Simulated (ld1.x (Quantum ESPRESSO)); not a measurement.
# A PAW potential for Gd, from input to tests

Do these settings give a usable potential? It is generated, then checked for transferability, scattering, ghosts and hardness.

Program: ld1.x (Quantum ESPRESSO) 7.5. Reference atom: PBEsol, scalar-relativistic, spherical and spin-unpolarised. All values are calculated.

## (1) Settings

The settings as typed:

```json
{
  "element": "gadolinium (Gd, Z = 64)",
  "type": "PAW",
  "frozen core": "[Kr]",
  "valence charge": "28",
  "reference configuration": "4d10 4f7 5s2 5p6 5d1 6s1.5 6p0 (charge +0.5)",
  "partial waves": "5s (bound): rcut 1.85, rcutus 2.40 bohr; 6s (bound): rcut 1.85, rcutus 2.40 bohr; 5p (bound): rcut 2.85, rcutus 3.05 bohr; 6p (bound, empty): rcut 2.85, rcutus 3.05 bohr; 4d (bound): rcut 0.85, rcutus 1.00 bohr; 5d (bound): rcut 0.85, rcutus 1.00 bohr; 4f (bound): rcut 0.90, rcutus 1.05 bohr; 4f channel at 1.25 Ry: rcut 0.90, rcutus 1.05 bohr",
  "local potential": "all-electron potential smoothed inside 0.80 bohr (lloc = -1)",
  "core correction": "Bessel-smoothed model core, default radius (core density twice the valence density)",
  "augmentation charge": "BG, radius 0.65 bohr"
}
```

An earlier all-electron run gives the scale for the radii.

All-electron outer shells of the reference configuration (PBEsol, scalar-relativistic, ld1.x):

```
shell  level (eV)  outermost node (bohr)  outermost maximum (bohr)
   4s     -372.02                   0.29                      0.52
   4p     -279.11                   0.29                      0.54
   4d     -150.62                   0.27                      0.56
   5s      -52.80                   0.65                      1.20
   5p      -30.30                   0.70                      1.35
   4f      -11.76                      –                      0.56
   6s       -6.65                   1.60                      3.29
   5d       -5.37                   0.79                      1.95
   6p       -3.43                   1.91                      4.28
```

## (2) Generating the potential

File Gd.in:

```
 &input
   title='Gd', zed=64., rel=1, dft='PBESOL', iswitch=3,
   config='[Xe] 4f7 5d1 6s1.5 6p0',
   nld=4, rlderiv=3.30, eminld=-13.0, emaxld=5.0, deld=0.04
 /
 &inputp
   pseudotype=3, lpaw=.true., tm=.true., lloc=-1, rcloc=0.80,
   nlcc=.true., new_core_ps=.true.,
   which_augfun='BG', rmatch_augfun=0.65,
   file_pseudopw='Gd.UPF', file_wfcaegen='ae.wfc', file_wfcncgen='nc.wfc', file_beta='beta', file_chi='chi', file_wfcusgen='us.wfc'
 /
8
5S  1  0   2.00   0.00  1.85  2.40  0.0
6S  2  0   1.50   0.00  1.85  2.40  0.0
5P  2  1   6.00   0.00  2.85  3.05  0.0
6P  3  1   0.00   0.00  2.85  3.05  0.0
4D  3  2  10.00   0.00  0.85  1.00  0.0
5D  4  2   1.00   0.00  0.85  1.00  0.0
4F  4  3   7.00   0.00  0.90  1.05  0.0
4F  4  3   0.00   1.25  0.90  1.05  0.0
 &test
   configts(1)='4d10 4f7 5s2 5p6 5d1 6s1.5 6p0'
 /
```

On the command line:

```console
$ ld1.x < Gd.in > Gd.out
```

The output, Gd.out (without the banner and most projector matrices):

```text
     Program LD1 v.7.5
     --------------------------- All-electron run ----------------------------

     Gd
     scalar relativistic calculation

     atomic number is 64.00
     dft =PBESOL   lsd =0 sic =0 latt =0  beta=0.20 tr2=1.0E-14
     Exchange-correlation= PBESOL
                           (   1   4  10   8   0   0   0)
     mesh =1263 r(mesh) = 101.10069 a.u. xmin = -7.00 dx = 0.01250
     1 Ry =  13.60569312 eV, c = 137.03599908

     n l     nl                  e(Ry)          e(Ha)          e(eV)
     1 0     1S 1( 2.00)     -3681.3319     -1840.6659    -50087.0717
     2 0     2S 1( 2.00)      -608.0465      -304.0233     -8272.8942
     2 1     2P 1( 6.00)      -541.1675      -270.5838     -7362.9594
     3 0     3S 1( 2.00)      -134.9562       -67.4781     -1836.1730
     3 1     3P 1( 6.00)      -114.2416       -57.1208     -1554.3358
     4 0     4S 1( 2.00)       -27.3431       -13.6716      -372.0222
     4 1     4P 1( 6.00)       -20.5142       -10.2571      -279.1101
     3 2     3D 1(10.00)       -86.8896       -43.4448     -1182.1930
     5 0     5S 1( 2.00)        -3.8804        -1.9402       -52.7952
     5 1     5P 1( 6.00)        -2.2273        -1.1136       -30.3037
     4 2     4D 1(10.00)       -11.0706        -5.5353      -150.6228
     4 3     4F 1( 7.00)        -0.8642        -0.4321       -11.7586
     5 2     5D 1( 1.00)        -0.3949        -0.1975        -5.3732
     6 0     6S 1( 1.50)        -0.4889        -0.2445        -6.6521
     6 1     6P 1( 0.00)        -0.2523        -0.1262        -3.4330

     final scf error:  4.4E-15 reached in  32 iterations

     Etot =  -22534.357414 Ry,  -11267.178707 Ha, -306595.551698 eV

     Ekin =   24197.659020 Ry,   12098.829510 Ha,  329225.922920 eV
     Encl =  -54965.073119 Ry,  -27482.536560 Ha, -747837.917343 eV
     Eh   =    8722.221716 Ry,    4361.110858 Ha,  118671.872020 eV
     Exc  =    -489.165031 Ry,    -244.582515 Ha,   -6655.429295 eV

     normalization and overlap integrals

     s(1S/1S) =  1.000000  <r> =   0.0219  <r2> =    0.0007  r(max) =   0.0140
     s(2S/2S) =  1.000000  <r> =   0.0933  <r2> =    0.0103  r(max) =   0.0794
     s(2P/2P) =  1.000000  <r> =   0.0824  <r2> =    0.0083  r(max) =   0.0642
     s(3S/3S) =  1.000000  <r> =   0.2445  <r2> =    0.0683  r(max) =   0.2239
     s(3P/3P) =  1.000000  <r> =   0.2431  <r2> =    0.0685  r(max) =   0.2212
     s(4S/4S) =  1.000000  <r> =   0.5529  <r2> =    0.3451  r(max) =   0.5174
     s(4P/4P) =  1.000000  <r> =   0.5853  <r2> =    0.3896  r(max) =   0.5372
     s(3D/3D) =  1.000000  <r> =   0.2212  <r2> =    0.0575  r(max) =   0.1811
     s(5S/5S) =  1.000000  <r> =   1.3320  <r2> =    1.9960  r(max) =   1.1956
     s(5P/5P) =  1.000000  <r> =   1.5600  <r2> =    2.7656  r(max) =   1.3547
     s(4D/4D) =  1.000000  <r> =   0.6361  <r2> =    0.4694  r(max) =   0.5577
     s(4F/4F) =  1.000000  <r> =   0.8654  <r2> =    0.9866  r(max) =   0.5647
     s(5D/5D) =  1.000000  <r> =   2.6796  <r2> =    8.6943  r(max) =   1.9467
     s(6S/6S) =  1.000000  <r> =   3.7953  <r2> =   16.2480  r(max) =   3.2908
     s(6P/6P) =  1.000000  <r> =   5.0030  <r2> =   28.4063  r(max) =   4.2786

     ------------------------ End of All-electron run ------------------------

     --------------------- Generating PAW atomic setup --------------------

      Generating local potential from pseudized AE potential:
      Matching radius rcloc =   0.8000

      Local pseudo, rcloc= 0.791 Estimated cut-off energy=    39.30 Ry

      Computing core charge for nlcc:

       r > 0.37 : true rho core
      Core charge pseudized with two Bessel functions
      Integrated core pseudo-charge :  24.16
      Wfc-us  5S rcutus= 2.378  Estimated cut-off energy=    10.04 Ry
      Wfc-us  6S rcutus= 2.378  Estimated cut-off energy=    20.45 Ry
      Wfc-us  5P rcutus= 3.053  Estimated cut-off energy=     9.51 Ry
      Wfc-us  6P rcutus= 3.053  Estimated cut-off energy=    17.88 Ry
      Wfc-us  4D rcutus= 0.991  Estimated cut-off energy=   123.55 Ry
      Wfc-us  5D rcutus= 0.991  Estimated cut-off energy=   215.26 Ry
      Wfc-us  4F rcutus= 1.042  Estimated cut-off energy=   144.81 Ry
      Wfc-us  4F rcutus= 1.042  Estimated cut-off energy=   166.05 Ry

     Required augmentation: BG   radius:    0.650000
     Message from routine us2paw:
     WARNING: using Bloechl style augmentation functions is not a good idea, as analytical overlap are not implemented in pwscf: use BESSEL or GAUSS instead.
     Message from routine us2paw:
     WARNING: using Bloechl style augmentation functions is not a good idea, as analytical overlap are not implemented in pwscf: use BESSEL or GAUSS instead.
     Message from routine us2paw:
     WARNING: using Bloechl style augmentation functions is not a good idea, as analytical overlap are not implemented in pwscf: use BESSEL or GAUSS instead.
     Message from routine us2paw:
     WARNING: using Bloechl style augmentation functions is not a good idea, as analytical overlap are not implemented in pwscf: use BESSEL or GAUSS instead.
     [... 1 repeated line left out ...]
     WARNING: using Bloechl style augmentation functions is not a good idea, as analytical overlap are not implemented in pwscf: use BESSEL or GAUSS instead.
     [... 1 repeated line left out ...]
     WARNING: using Bloechl style augmentation functions is not a good idea, as analytical overlap are not implemented in pwscf: use BESSEL or GAUSS instead.
     [... 1 repeated line left out ...]
     WARNING: using Bloechl style augmentation functions is not a good idea, as analytical overlap are not implemented in pwscf: use BESSEL or GAUSS instead.
     [... 1 repeated line left out ...]
     WARNING: using Bloechl style augmentation functions is not a good idea, as analytical overlap are not implemented in pwscf: use BESSEL or GAUSS instead.
     [... 1 repeated line left out ...]
     WARNING: using Bloechl style augmentation functions is not a good idea, as analytical overlap are not implemented in pwscf: use BESSEL or GAUSS instead.
     [... 1 repeated line left out ...]
     WARNING: using Bloechl style augmentation functions is not a good idea, as analytical overlap are not implemented in pwscf: use BESSEL or GAUSS instead.
     [... 1 repeated line left out ...]
     WARNING: using Bloechl style augmentation functions is not a good idea, as analytical overlap are not implemented in pwscf: use BESSEL or GAUSS instead.
     [... 1 repeated line left out ...]
     WARNING: using Bloechl style augmentation functions is not a good idea, as analytical overlap are not implemented in pwscf: use BESSEL or GAUSS instead.
     [... 1 repeated line left out ...]
     WARNING: using Bloechl style augmentation functions is not a good idea, as analytical overlap are not implemented in pwscf: use BESSEL or GAUSS instead.
     [... 1 repeated line left out ...]
     WARNING: using Bloechl style augmentation functions is not a good idea, as analytical overlap are not implemented in pwscf: use BESSEL or GAUSS instead.
     [... 1 repeated line left out ...]
     WARNING: using Bloechl style augmentation functions is not a good idea, as analytical overlap are not implemented in pwscf: use BESSEL or GAUSS instead.
     [... 1 repeated line left out ...]
     WARNING: using Bloechl style augmentation functions is not a good idea, as analytical overlap are not implemented in pwscf: use BESSEL or GAUSS instead.
     [... 1 repeated line left out ...]
     WARNING: using Bloechl style augmentation functions is not a good idea, as analytical overlap are not implemented in pwscf: use BESSEL or GAUSS instead.
     [... 1 repeated line left out ...]
     WARNING: using Bloechl style augmentation functions is not a good idea, as analytical overlap are not implemented in pwscf: use BESSEL or GAUSS instead.
     [... 1 repeated line left out ...]
     WARNING: using Bloechl style augmentation functions is not a good idea, as analytical overlap are not implemented in pwscf: use BESSEL or GAUSS instead.
     [... 1 repeated line left out ...]
     WARNING: using Bloechl style augmentation functions is not a good idea, as analytical overlap are not implemented in pwscf: use BESSEL or GAUSS instead.
     [... 1 repeated line left out ...]
     WARNING: using Bloechl style augmentation functions is not a good idea, as analytical overlap are not implemented in pwscf: use BESSEL or GAUSS instead.
     [... 1 repeated line left out ...]
     WARNING: using Bloechl style augmentation functions is not a good idea, as analytical overlap are not implemented in pwscf: use BESSEL or GAUSS instead.
     [... 1 repeated line left out ...]
     WARNING: using Bloechl style augmentation functions is not a good idea, as analytical overlap are not implemented in pwscf: use BESSEL or GAUSS instead.
     [... 1 repeated line left out ...]
     WARNING: using Bloechl style augmentation functions is not a good idea, as analytical overlap are not implemented in pwscf: use BESSEL or GAUSS instead.
     [... 1 repeated line left out ...]
     WARNING: using Bloechl style augmentation functions is not a good idea, as analytical overlap are not implemented in pwscf: use BESSEL or GAUSS instead.
     [... 1 repeated line left out ...]
     WARNING: using Bloechl style augmentation functions is not a good idea, as analytical overlap are not implemented in pwscf: use BESSEL or GAUSS instead.
     [... 1 repeated line left out ...]
     WARNING: using Bloechl style augmentation functions is not a good idea, as analytical overlap are not implemented in pwscf: use BESSEL or GAUSS instead.
     [... 1 repeated line left out ...]
     WARNING: using Bloechl style augmentation functions is not a good idea, as analytical overlap are not implemented in pwscf: use BESSEL or GAUSS instead.
     [... 1 repeated line left out ...]
     WARNING: using Bloechl style augmentation functions is not a good idea, as analytical overlap are not implemented in pwscf: use BESSEL or GAUSS instead.
     [... 1 repeated line left out ...]
     WARNING: using Bloechl style augmentation functions is not a good idea, as analytical overlap are not implemented in pwscf: use BESSEL or GAUSS instead.
     Gaussians generated with zeta:    79.964867

     Estimated PAW energy =-1188.612480 Ryd

     The PAW screened D coefficients
    16.74879    14.04881     0.00000     0.00000     0.00000     0.00000
     0.00000     0.00000
    14.04881    10.94596     0.00000     0.00000     0.00000     0.00000
     0.00000     0.00000
     0.00000     0.00000    -0.46826     2.39804     0.00000     0.00000
     0.00000     0.00000
     0.00000     0.00000     2.39804     4.00729     0.00000     0.00000
     0.00000     0.00000
     0.00000     0.00000     0.00000     0.00000    -4.05705     1.26509
     0.00000     0.00000
     0.00000     0.00000     0.00000     0.00000     1.26509     0.10260
     0.00000     0.00000
     0.00000     0.00000     0.00000     0.00000     0.00000     0.00000
    -2.31869    -1.24860
     0.00000     0.00000     0.00000     0.00000     0.00000     0.00000
    -1.24860    -0.62585

     The PAW descreened D coefficients (US)
   -36.26293   -61.37598     0.00000     0.00000     0.00000     0.00000
     0.00000     0.00000
   -61.37598   -48.72372     0.00000     0.00000     0.00000     0.00000
     0.00000     0.00000
     0.00000     0.00000    99.24152   -47.72152     0.00000     0.00000
     0.00000     0.00000
     0.00000     0.00000   -47.72152   -90.05570     0.00000     0.00000
     0.00000     0.00000
     0.00000     0.00000     0.00000     0.00000    49.58625    -6.67334
     0.00000     0.00000
     0.00000     0.00000     0.00000     0.00000    -6.67334   -10.04773
     0.00000     0.00000
     0.00000     0.00000     0.00000     0.00000     0.00000     0.00000
    57.03535    37.95649
     0.00000     0.00000     0.00000     0.00000     0.00000     0.00000
    37.95649    25.45884

     ------------------- End of pseudopotential generation -------------------

     [... the all-electron block is printed once more ...]


     Computing logarithmic derivative in   3.31145
     Computing logarithmic derivative in   3.31145
     Computing the partial wave expansion
     R is outside the sphere for l=    0 j= 0.00
     R is outside the sphere for l=    0 j= 0.00
     R is outside the sphere for l=    1 j= 0.00
     R is outside the sphere for l=    1 j= 0.00
     R is outside the sphere for l=    2 j= 0.00
     R is outside the sphere for l=    2 j= 0.00
     R is outside the sphere for l=    3 j= 0.00
     R is outside the sphere for l=    3 j= 0.00

     ---------------------- Testing the pseudopotential ----------------------

     Gd
     scalar relativistic calculation

     atomic number is 64.00   valence charge is 28.00
     dft = SLA  PW   PSX  PSC   lsd =0 sic =0 latt =0  beta=0.20 tr2=1.0E-14
     mesh =1263 r(mesh) = 101.10069 xmin = -7.00 dx = 0.01250

     n l     nl             e AE (Ry)        e PS (Ry)    De AE-PS (Ry)
     3 2     4D   1(10.00)      -11.07057      -11.07073        0.00016
     4 3     4F   1( 7.00)       -0.86424       -0.86430        0.00005
     1 0     5S   1( 2.00)       -3.88038       -3.88041        0.00004
     2 1     5P   1( 6.00)       -2.22728       -2.22726       -0.00002
     4 2     5D   1( 1.00)       -0.39492       -0.39481       -0.00011
     2 0     6S   1( 1.50)       -0.48892       -0.48897        0.00005
     3 1     6P   1( 0.00)       -0.25232       -0.25238        0.00006

     eps = 6.5E-15  iter = 28

     Etot =  -22534.357414 Ry,  -11267.178707 Ha, -306595.551698 eV
     Etotps = -1188.612447 Ry,    -594.306223 Ha,  -16171.896193 eV

     Ekin =    1119.008106 Ry,     559.504053 Ha,   15224.880891 eV
     Encl =   -2469.694369 Ry,   -1234.847184 Ha,  -33601.903688 eV
     Ehrt =     651.237748 Ry,     325.618874 Ha,    8860.540944 eV
     Ecxc =    -489.163932 Ry,    -244.581966 Ha,   -6655.414341 eV
     (Ecc =    -140.014964 Ry,     -70.007482 Ha,   -1905.000634 eV)

     ---------------------- End of pseudopotential test ----------------------
```

It took 1.6 s on 1 thread of Neoverse-V2, shared host. This counts the later configuration tests of the new file too.

Partial waves on a coarse radial grid (AE all-electron, PS pseudo):

```
r (bohr)   4f AE   4f PS    6s AE    6s PS
   0.152  0.2192  0.0093   0.1008   0.2320
   0.305  0.7442  0.1206  -0.0554   0.4382
   0.458  1.0366  0.4182  -0.1696   0.5937
   0.610  1.0783  0.7656  -0.0340   0.6831
   0.762  0.9972  0.9317   0.1435   0.7021
   0.915  0.8747  0.8744   0.2539   0.6546
   1.068  0.7491  0.7491   0.2792   0.5532
   1.220  0.6352  0.6352   0.2383   0.4167
   1.372  0.5357  0.5357   0.1562   0.2634
   1.525  0.4504  0.4504   0.0528   0.1093
   1.678  0.3785  0.3785  -0.0564  -0.0324
   1.830  0.3186  0.3186  -0.1609  -0.1540
   1.982  0.2687  0.2687  -0.2558  -0.2554
   2.135  0.2267  0.2267  -0.3389  -0.3395
   2.288  0.1917  0.1917  -0.4088  -0.4088
   2.440  0.1626  0.1626  -0.4651  -0.4651
   2.592  0.1383  0.1383  -0.5092  -0.5092
   2.745  0.1178  0.1178  -0.5425  -0.5425
   2.898  0.1006  0.1006  -0.5660  -0.5660
   3.050  0.0862  0.0862  -0.5807  -0.5807
   3.202  0.0740  0.0740  -0.5879  -0.5879
   3.355  0.0636  0.0636  -0.5887  -0.5887
   3.508  0.0547  0.0547  -0.5840  -0.5840
   3.660  0.0472  0.0472  -0.5747  -0.5747
   3.812  0.0408  0.0408  -0.5616  -0.5616
   3.965  0.0352  0.0352  -0.5453  -0.5453
```

## (3) Testing the new file in other configurations

File Gd.test.in:

```
 &input
   title='Gd', zed=64., rel=1, dft='PBESOL', iswitch=2,
   config='[Xe] 4f7 5d1 6s1.5 6p0'
 /
 &test
   file_pseudo='Gd.UPF', nconf=8,
   configts(1)='4d10 4f7 5s2 5p6 5d1 6s1.5 6p0',
   configts(2)='4d10 4f7 5s2 5p6 5d1 6s2 6p0',
   configts(3)='4d10 4f7 5s2 5p6 5d1 6s1 6p0',
   configts(4)='4d10 4f7 5s2 5p6 5d1 6s0 6p0',
   configts(5)='4d10 4f7 5s2 5p6 5d0 6s2 6p0',
   configts(6)='4d9 4f7 5s2 5p6 5d1 6s2 6p0',
   configts(7)='4d10 4f8 5s2 5p6 5d1 6s0 6p0',
   configts(8)='4d10 4f6 5s2 5p6 5d2 6s1 6p0'
 /
```

On the command line:

```console
$ ld1.x < Gd.test.in > Gd.test.out
```

Gd.test.out, the pseudopotential blocks:

```text
     ---------------------- Testing the pseudopotential ----------------------

     Gd
     scalar relativistic calculation

     atomic number is 64.00   valence charge is 28.00
     dft =SLA  PW   PSX  PSC   lsd =0 sic =0 latt =0  beta=0.20 tr2=1.0E-14
     mesh =1263 r(mesh) = 101.10069 xmin = -7.00 dx = 0.01250

     n l     nl             e AE (Ry)        e PS (Ry)    De AE-PS (Ry)
     3 2     4D   1(10.00)      -11.07057      -11.07073        0.00016
     4 3     4F   1( 7.00)       -0.86424       -0.86430        0.00005
     1 0     5S   1( 2.00)       -3.88038       -3.88041        0.00004
     2 1     5P   1( 6.00)       -2.22728       -2.22726       -0.00002
     4 2     5D   1( 1.00)       -0.39492       -0.39481       -0.00011
     2 0     6S   1( 1.50)       -0.48892       -0.48897        0.00005
     3 1     6P   1( 0.00)       -0.25232       -0.25238        0.00006

     eps = 7.8E-15  iter = 28

     Etot =  -22534.357414 Ry,  -11267.178707 Ha, -306595.551699 eV
     Etotps = -1188.612446 Ry,    -594.306223 Ha,  -16171.896187 eV

     Ekin =    1119.008111 Ry,     559.504055 Ha,   15224.880956 eV
     Encl =   -2469.694373 Ry,   -1234.847186 Ha,  -33601.903745 eV
     Ehrt =     651.237748 Ry,     325.618874 Ha,    8860.540943 eV
     Ecxc =    -489.163932 Ry,    -244.581966 Ha,   -6655.414342 eV
     (Ecc =    -140.014964 Ry,     -70.007482 Ha,   -1905.000634 eV)

     ---------------------- End of pseudopotential test ----------------------
```

7 tests gave no usable energy difference (4d10 4f7 5s2 5p6 5d1 6s2 6p0; 4d10 4f7 5s2 5p6 5d1 6s1 6p0; 4d10 4f7 5s2 5p6 5d1 6s0 6p0; 4d10 4f7 5s2 5p6 5d0 6s2 6p0; others); the test run stopped with "negative rho".

## (4) Does it scatter like the atom?

Taken from the files of the generation run. The phase is arctan(r·u′/u) with u = r·R, unwrapped, with energies in Ry. A pole is an energy at which the radial function vanishes at the test radius. The pseudo phase is shifted by a multiple of π to meet the all-electron one at the reference energy. Levels narrower than the energy grid can be missing from the poles. Left out: s, p, d, where the overlap operator is not positive , so their phases aren't trusted. The last column is the largest difference on the grid between −1 and +1 Ry.

| channel | radius (bohr) | reference (Ry) | poles AE | poles PS | window around the reference with phases within 0.05 rad (Ry) | largest difference near zero (rad) |
| --- | --- | --- | --- | --- | --- | --- |
| f | 3.31 | -0.86 | -0.86, 2.39 | -0.86, 2.39 | the whole range | 0.000 |

Phases (rad) along the scan:

```
E (Ry)    f AE    f PS
-13.00   1.488   1.488
-12.04   1.485   1.485
-11.08   1.481   1.481
-10.12   1.477   1.477
 -9.16   1.473   1.473
 -8.20   1.467   1.467
 -7.24   1.461   1.461
 -6.28   1.453   1.453
 -5.32   1.443   1.443
 -4.36   1.431   1.431
 -3.40   1.414   1.414
 -2.44   1.389   1.389
 -1.48   1.345   1.345
 -0.52  -1.859  -1.859
  0.44  -2.198  -2.197
  1.40  -4.314  -4.314
  2.36  -4.707  -4.707
  3.32  -4.885  -4.885
  4.28  -5.908  -5.910
```

## (5) Cutoff and ghost test in a Bessel basis

A separate test, outside the generator: the pseudo-atom's Hamiltonian at the reference potential is diagonalised in spherical Bessel functions j_l(qr) that vanish at 20 bohr, with q² up to the cutoff.

No cutoffs are read. The overlap operator is not positive in s, p, d (lowest eigenvalue -3.535), so the test is not defined there. The ghost test is not conclusive.

[end of part 1 of 2]
